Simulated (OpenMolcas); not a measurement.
# C6H4F2 (1,4-difluorobenzene), step by step

We compute a single-point energy (HF/ANO-XS-MB), then a single-point energy (CASSCF(2,2)/ANO-XS-VDZP), then a single-point energy (CASPT2(2,2)/ANO-XS-VDZP) of C6H4F2 (1,4-difluorobenzene). 

The results are computed with OpenMolcas 26.06.

## (1) Starting point

C6H4F2 has 12 atoms, charge 0, and is taken as a singlet. SMILES: `Fc1ccc(F)cc1`. Geometry: relaxed at GFN2-xTB.

Bond lengths: F1–C2 1.347 Å, C2–C3 1.384 Å, C3–C4 1.383 Å, C4–C5 1.384 Å, C5–F6 1.348 Å, C5–C7 1.384 Å, C2–C8 1.384 Å, C7–C8 1.383 Å, C3–H9 1.078 Å, C4–H10 1.078 Å, C7–H11 1.078 Å, C8–H12 1.078 Å. Some angles: F1–C2–C3 118.9°, F1–C2–C8 118.9°, C3–C2–C8 122.2°, C2–C3–C4 118.9°, C3–C4–C5 118.9°, C4–C5–F6 118.9°, C4–C5–C7 122.2°, F6–C5–C7 118.9°, C5–C7–C8 118.9°, C2–C8–C7 118.9°.

## (2) The energy at HF/ANO-XS-MB (DKH2) (run 1)

step1.inp

```
&GATEWAY
  Coord
  12
  bohr
  F      1.54861166    -2.85305181     3.95451648
  C      0.77849157    -1.43386749     1.98612105
  C      1.36844517     1.11452267     1.95957040
  C      0.57717905     2.57174718    -0.06032006
  C     -0.77813253     1.43371631    -1.98661238
  F     -1.55004785     2.85513051    -3.95353382
  C     -1.36810502    -1.11410693    -1.95985386
  C     -0.57617750    -2.57193615     0.06039565
  H      2.42956419     1.92570651     3.49869564
  H      0.99588567     4.56355631    -0.15544887
  H     -2.42850594    -1.92823874    -3.49716496
  H     -0.99718958    -4.56319726     0.15363473
  Basis = ANO-XS-MB
  Group = NoSym

&SEWARD
  Relativistic = R02E00

&SCF
  PrOrbitals = 0
```

Run with:

```
$ export MOLCAS_MEM=1860
$ pymolcas step1.inp > step1.log
```

What it wrote:

```text
--- Start Module: gateway ---
[...]
--- Stop Module: gateway /rc=_RC_ALL_IS_WELL_ ---
--- Start Module: seward ---
[...]
      Basis functions           44
--- Stop Module: seward /rc=_RC_ALL_IS_WELL_ ---
[...]
--- Start Module: scf ---
[...]
       Convergence after  10 Iterations
[...]
::    Total SCF energy                               -427.8747732879
[...]
      Total spin, S                                     0.0000000000
[...]
      Total electronic charge=   58.000000
      Total            charge=   -0.000000
[...]
      Dipole Moment (debye):
      Origin of the operator (angstrom)=   -0.0000    0.0002    0.0000
                   X=  1.0073E-03               Y= -2.0386E-03               Z=  4.9091E-04           Total=  2.3263E-03
      Quadrupole Moment (debye*angstrom):
[...]
--- Stop Module: scf /rc=_RC_ALL_IS_WELL_ ---
[...]
```

It took 2.2 s on 1 thread of Arm Neoverse V2, shared host; peak memory 0.38 GiB.

## (3) A single-point energy at CASSCF(2,2)/ANO-XS-VDZP (DKH2, RICD fitting) (run 2)

step2.inp

```
* C6H4F2 CASSCF
>>> EXPORT MOLCAS_PRINT=2
&GATEWAY
COORD
12
bohr
F      1.54861166    -2.85305181     3.95451648
C      0.77849157    -1.43386749     1.98612105
C      1.36844517     1.11452267     1.95957040
C      0.57717905     2.57174718    -0.06032006
C     -0.77813253     1.43371631    -1.98661238
F     -1.55004785     2.85513051    -3.95353382
C     -1.36810502    -1.11410693    -1.95985386
C     -0.57617750    -2.57193615     0.06039565
H      2.42956419     1.92570651     3.49869564
H      0.99588567     4.56355631    -0.15544887
H     -2.42850594    -1.92823874    -3.49716496
H     -0.99718958    -4.56319726     0.15363473
BASIS = ANO-XS-MB
GROUP = NoSym
&SEWARD
RELATIVISTIC = R02E00
&RASSCF
FILEORB = $CurrDir/step1.ScfOrb
SPIN = 1
NACTEL = 2 0 0
INACTIVE = 28
RAS2 = 2
ORBLISTING = Nothing
>>> COPY $Project.RunFile RUNFIL1
>>> COPY $Project.RasOrb INPORB
&GATEWAY
COORD
12
bohr
F      1.54861166    -2.85305181     3.95451648
C      0.77849157    -1.43386749     1.98612105
C      1.36844517     1.11452267     1.95957040
C      0.57717905     2.57174718    -0.06032006
C     -0.77813253     1.43371631    -1.98661238
F     -1.55004785     2.85513051    -3.95353382
C     -1.36810502    -1.11410693    -1.95985386
C     -0.57617750    -2.57193615     0.06039565
H      2.42956419     1.92570651     3.49869564
H      0.99588567     4.56355631    -0.15544887
H     -2.42850594    -1.92823874    -3.49716496
H     -0.99718958    -4.56319726     0.15363473
BASIS = ANO-XS-VDZP
GROUP = NoSym
RICD
&SEWARD
RELATIVISTIC = R02E00
>>> COPY $Project.RunFile RUNFIL2
&EXPBAS
&RASSCF
FILEORB = $Project.ExpOrb
SPIN = 1
NACTEL = 2 0 0
INACTIVE = 28
RAS2 = 2
ORBLISTING = Nothing
ORBAPPEAR = Compact
```

Run with:

```
$ export MOLCAS_MEM=1860
$ pymolcas step2.inp > step2.log
```

What it wrote:

```text
--- Start Module: gateway ---
[...]
      Basis functions           44
[...]
      Number of active orbitals                  2
[...]
      Spin quantum number                      0.0
[...]
      Active orbitals                            2
[...]
      Number of CSFs                             3
[...]
      Number of root(s) required                 1
[...]
      Convergence after 42 iterations
[...]
      printout of CI-coefficients larger than  0.05 for root  1
      energy=    -427.888405
      conf/sym  11     Coeff  Weight
             1  20   0.98853 0.97719
             3  02  -0.15103 0.02281
      Natural orbitals and occupation numbers for root  1
      sym 1:   1.954380   0.045620
      ************************************************************************************************************************
      *                                                    Final results                                                     *
[...]
::    RASSCF root number  1 Total energy:   -427.88840537
[...]
      Basis functions          132
[...]
      Convergence after 12 iterations
[...]
      Natural orbitals and occupation numbers for root  1
      sym 1:   1.960111   0.039889
      ************************************************************************************************************************
      *                                                    Final results                                                     *
[...]
::    RASSCF root number  1 Total energy:   -428.67960994
[...]
      Total electronic charge=   58.000000
      Total            charge=   -0.000000
[...]
      Dipole Moment (debye):
      Origin of the operator (angstrom)=   -0.0000    0.0002    0.0000
                   X=  4.9263E-02               Y=  8.9144E-02               Z=  4.8168E-02           Total=  1.1267E-01
      Quadrupole Moment (debye*angstrom):
[...]
```

Wall time 14 s (1 thread of Arm Neoverse V2, shared host); peak memory 0.38 GiB.

## (4) The energy at CASPT2(2,2)/ANO-XS-VDZP (DKH2, RICD fitting, ipea shift 0.25 Eh, pt2 variant SS) (run 3)

step3.input

```
&GATEWAY
  COORD
  12
  bohr
  F      1.54861166    -2.85305181     3.95451648
  C      0.77849157    -1.43386749     1.98612105
  C      1.36844517     1.11452267     1.95957040
  C      0.57717905     2.57174718    -0.06032006
  C     -0.77813253     1.43371631    -1.98661238
  F     -1.55004785     2.85513051    -3.95353382
  C     -1.36810502    -1.11410693    -1.95985386
  C     -0.57617750    -2.57193615     0.06039565
  H      2.42956419     1.92570651     3.49869564
  H      0.99588567     4.56355631    -0.15544887
  H     -2.42850594    -1.92823874    -3.49716496
  H     -0.99718958    -4.56319726     0.15363473
  BASIS = ANO-XS-VDZP
  GROUP = NoSym
  RICD

&SEWARD
  RELATIVISTIC = R02E00

&RASSCF
  FILEORB = $CurrDir/step2.RasOrb
  SPIN = 1
  NACTEL = 2 0 0
  INACTIVE = 28
  RAS2 = 2
  ORBLISTING = Nothing
  ORBAPPEAR = Compact

&CASPT2
  IMAGINARY = 0.2
```

Run with:

```
$ export MOLCAS_MEM=1860
$ pymolcas step3.input > step3.log
```

What it wrote:

```text
--- Start Module: gateway ---
[...]
--- Stop Module: gateway /rc=_RC_ALL_IS_WELL_ ---
[...]
      Basis functions          132
[...]
--- Start Module: rasscf ---
[...]
      Number of active orbitals                  2
[...]
      Spin quantum number                      0.0
[...]
      Active orbitals                            2
[...]
      Number of CSFs                             3
[...]
      Number of root(s) required                 1
[...]
      Convergence after  4 iterations
[...]
      printout of CI-coefficients larger than  0.05 for root  1
      energy=    -428.679610
      conf/sym  11     Coeff  Weight
             1  20   0.98998 0.98006
             3  02  -0.14123 0.01994
      Natural orbitals and occupation numbers for root  1
      sym 1:   1.960110   0.039890
      ************************************************************************************************************************
      *                                                    Final results                                                     *
[...]
::    RASSCF root number  1 Total energy:   -428.67960994
[...]
      Total electronic charge=   58.000000
      Total            charge=   -0.000000
[...]
      Dipole Moment (debye):
      Origin of the operator (angstrom)=   -0.0000    0.0002    0.0000
                   X=  4.9269E-02               Y=  8.9146E-02               Z=  4.8177E-02           Total=  1.1267E-01
      Quadrupole Moment (debye*angstrom):
[...]
--- Stop Module: rasscf /rc=_RC_ALL_IS_WELL_ ---
[...]
--- Start Module: caspt2 ---
[...]
      E2 (Variational):          -1.1054589696
      Total energy:            -429.7850689144
[...]
      Reference weight:           0.74647
[...]
::    CASPT2 Root  1     Total energy:   -429.78506891
[...]
--- Stop Module: caspt2 /rc=_RC_ALL_IS_WELL_ ---
[...]
```

Wall time 11 s (1 thread of Arm Neoverse V2, shared host); peak memory 0.16 GiB.

## (5) Outcome

| quantity | value |
| --- | --- |
| run 1, HF/ANO-XS-MB: total energy | -427.87477 Eh |
| run 1, HF/ANO-XS-MB: dipole moment | 0.00 D |
| run 1, HF/ANO-XS-MB: HOMO energy | -12.59 eV |
| run 1, HF/ANO-XS-MB: LUMO energy | 0.26 eV |
| run 1, HF/ANO-XS-MB: HOMO–LUMO gap | 12.85 eV |
| run 2, CASSCF(2,2)/ANO-XS-VDZP: total energy | -428.67961 Eh |
| run 2, CASSCF(2,2)/ANO-XS-VDZP: dipole moment (CASSCF density) | 0.11 D |
| run 3, CASPT2(2,2)/ANO-XS-VDZP: total energy | -429.78507 Eh |
| run 3, CASPT2(2,2)/ANO-XS-VDZP: dipole moment (CASSCF density) | 0.11 D |

In words: The shape has a centre of inversion, so the dipole (run 2, CASSCF(2,2)/ANO-XS-VDZP) should vanish: the solution has broken the symmetry. Mulliken charges (run 3, CASPT2(2,2)/ANO-XS-VDZP) of the CASSCF density run from -0.27 on F6 to +0.33 on C2.
